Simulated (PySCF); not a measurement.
# RaO at other levels of theory

Aim: see what other levels and later steps give for RaO.

Method: method and basis as typed in the scripts; program: PySCF 2.14.0.

3 further runs of the same task are left out: 3 that didn't finish.

## (1) Where the work starts

RaO: 2 atoms, charge 0, spin multiplicity 1.

Bond lengths: Ra1–O2 2.297 Å.

## (2) The base run

Input file input.py:

```python
from pyscf import gto, scf

mol = gto.M(
    atom='Ra 0 0 0; O 0 0 2.297',
    basis='crenbl',
    ecp={'Ra': 'crenbl', 'O': 'crenbl'},
    charge=0,
    spin=0,
    verbose=4,
)
mf = scf.UHF(mol)
mf.kernel()
mf.nuc_grad_method().kernel()
mf.dip_moment()
print('orbital energies (hartree):', [e[max(0, n-3):n+3].round(4) for e, n in zip(mf.mo_energy, mol.nelec)])
```

Command:

```sh
> OMP_NUM_THREADS=1 python input.py
```

Output:

```text
PySCF version 2.14.0

[INPUT] verbose = 4
[INPUT] num. atoms = 2
[INPUT] num. electrons = 16
[INPUT] charge = 0
[INPUT] spin (= nelec alpha-beta = 2S) = 0
[INPUT] symmetry False subgroup None
[INPUT] Mole.unit = angstrom
[INPUT] Symbol           X                Y                Z      unit          X                Y                Z       unit  Magmom
[INPUT]  1 Ra     0.000000000000   0.000000000000   0.000000000000 AA    0.000000000000   0.000000000000   0.000000000000 Bohr   0.0
[INPUT]  2 O      0.000000000000   0.000000000000   2.297000000000 AA    0.000000000000   0.000000000000   4.340700908126 Bohr   0.0

nuclear repulsion = 13.8226524402264
number of shells = 22
number of NR pGTOs = 56
number of NR cGTOs = 56
basis = crenbl
ecp = {'Ra': 'crenbl', 'O': 'crenbl'}

******** <class 'pyscf.scf.uhf.UHF'> ********
method = UHF
initial guess = minao
damping factor = 0
level_shift factor = 0
DIIS = <class 'pyscf.scf.diis.CDIIS'>
diis_start_cycle = 1
diis_space = 8
diis_damp = 0
SCF conv_tol = 1e-09
SCF conv_tol_grad = None
SCF max_cycles = 50
direct_scf = True
direct_scf_tol = 1e-13
number electrons alpha = 8  beta = 8
Set gradient conv threshold to 3.16228e-05
init E= -22.0572532980021
[... the frontier-level lines of each cycle are left out ...]
cycle= 1 E= -38.9912244019521  delta_E= -16.9  |g|= 0.931  |ddm|= 32.6
cycle= 2 E= -31.5565580716996  delta_E= 7.43  |g|= 1.82  |ddm|=    4
cycle= 3 E= -39.0206459255051  delta_E= -7.46  |g|= 0.798  |ddm|= 3.13
cycle= 4 E= -39.1039567568077  delta_E= -0.0833  |g|= 0.684  |ddm|= 0.265
cycle= 5 E= -39.3687319884013  delta_E= -0.265  |g|= 0.075  |ddm|= 1.21
cycle= 6 E= -39.3749387240872  delta_E= -0.00621  |g|= 0.016  |ddm|=  0.5
cycle= 7 E= -39.3751102592479  delta_E= -0.000172  |g|= 0.0175  |ddm|= 0.104
cycle= 8 E= -39.3752529593692  delta_E= -0.000143  |g|= 0.00566  |ddm|= 0.02
cycle= 9 E= -39.3752802027503  delta_E= -2.72e-05  |g|= 0.000969  |ddm|= 0.0405
cycle= 10 E= -39.3752818278873  delta_E= -1.63e-06  |g|= 0.000525  |ddm|= 0.0198
cycle= 11 E= -39.3752822508923  delta_E= -4.23e-07  |g|= 0.000144  |ddm|= 0.0116
cycle= 12 E= -39.37528228014  delta_E= -2.92e-08  |g|= 5.59e-05  |ddm|= 0.00104
cycle= 13 E= -39.3752822964884  delta_E= -1.63e-08  |g|= 5.2e-05  |ddm|= 0.000627
cycle= 14 E= -39.3752823194558  delta_E= -2.3e-08  |g|= 4.88e-05  |ddm|= 0.000533
cycle= 15 E= -39.3752823603078  delta_E= -4.09e-08  |g|= 4.43e-05  |ddm|= 0.00116
cycle= 16 E= -39.3752824172532  delta_E= -5.69e-08  |g|= 3.75e-05  |ddm|= 0.0023
cycle= 17 E= -39.3752824835527  delta_E= -6.63e-08  |g|= 2.7e-05  |ddm|= 0.00429
cycle= 18 E= -39.3752825192451  delta_E= -3.57e-08  |g|= 1.72e-05  |ddm|= 0.00439
cycle= 19 E= -39.3752825285163  delta_E= -9.27e-09  |g|= 9.65e-06  |ddm|= 0.00266
cycle= 20 E= -39.3752825304575  delta_E= -1.94e-09  |g|= 3.44e-06  |ddm|= 0.00153
cycle= 21 E= -39.3752825305456  delta_E= -8.81e-11  |g|= 9.39e-07  |ddm|= 0.000358
Extra cycle  E= -39.3752825305484  delta_E= -2.79e-12  |g|= 7.68e-07  |ddm|= 1.7e-05
converged SCF energy = -39.3752825305484  <S^2> = 8.8817842e-12  2S+1 = 1

******** <class 'pyscf.grad.uhf.Gradients'> for <class 'pyscf.scf.uhf.UHF'> ********
unit = Eh/Bohr
--------------- UHF gradients ---------------
         x                y                z
0 Ra    -0.0000000000     0.0000000000    -0.0560152324
1 O     0.0000000000    -0.0000000000     0.0560152324
----------------------------------------------
Dipole moment(X, Y, Z, Debye): -0.00000, -0.00000, -12.51795
orbital energies (hartree): [array([-0.2432, -0.2416, -0.2416, -0.014 ,  0.0152,  0.0152]), array([-0.2432, -0.2416, -0.2416, -0.014 ,  0.0152,  0.0152])]
```

Wall time 3.1 s (1 thread of Intel Xeon Platinum 8488C, shared host); peak memory 0.12 GiB.

In short: E(SCF) = -39.375283 Eh, μ = 12.52 D, gradient on the second atom 0.0560 Eh/bohr.

The bond length is a typed value, not an optimised one.

(Continued in part 2 of 3.)
